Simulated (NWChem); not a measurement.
**Ionisation of 1-butanol (C$_{4}$H$_{10}$O)**

SMILES: CCCCO
```xyz
15

C     -0.1258    -2.5341     0.0000
C      0.6061    -1.1914     0.0000
C     -0.3377     0.0131     0.0000
C      0.3824     1.3531     0.0000
O     -0.5858     2.3830     0.0000
H     -0.7711    -2.6381     0.8882
H      0.5798    -3.3802     0.0000
H     -0.7711    -2.6381    -0.8882
H      1.2710    -1.1363    -0.8814
H      1.2710    -1.1363     0.8814
H     -1.0005    -0.0224    -0.8827
H     -1.0005    -0.0224     0.8827
H      1.0438     1.4164    -0.8903
H      1.0438     1.4164     0.8903
H     -0.1293     3.2330     0.0000
```
Charge 0, spin multiplicity 1.

Everything below was run with NWChem. Structure: optimised with B3LYP/def2-SVP, held to Cs symmetry and with no frequency check, so it may be a saddle point. It is one conformer; others weren't searched.

Basis set: def2-SVP. −ε marks an orbital energy of the parent.

The correlated methods keep 5 core orbitals frozen. B3LYP has NWChem's definition, with VWN1-RPA local correlation.

Question: Order these methods by the first vertical ionisation energy they give, lowest first: −ε(HOMO) of HF, −ε(HOMO) of PBE, −ε(HOMO) of B3LYP, −ε(HOMO) of BP86, −ε(HOMO) of r2SCAN, G0W0@HF.

Answer: −ε(HOMO) of PBE (5.73 eV), −ε(HOMO) of BP86 (5.85 eV), −ε(HOMO) of r2SCAN (6.17 eV), −ε(HOMO) of B3LYP (7.23 eV), G0W0@HF (10.87 eV), −ε(HOMO) of HF (11.88 eV)
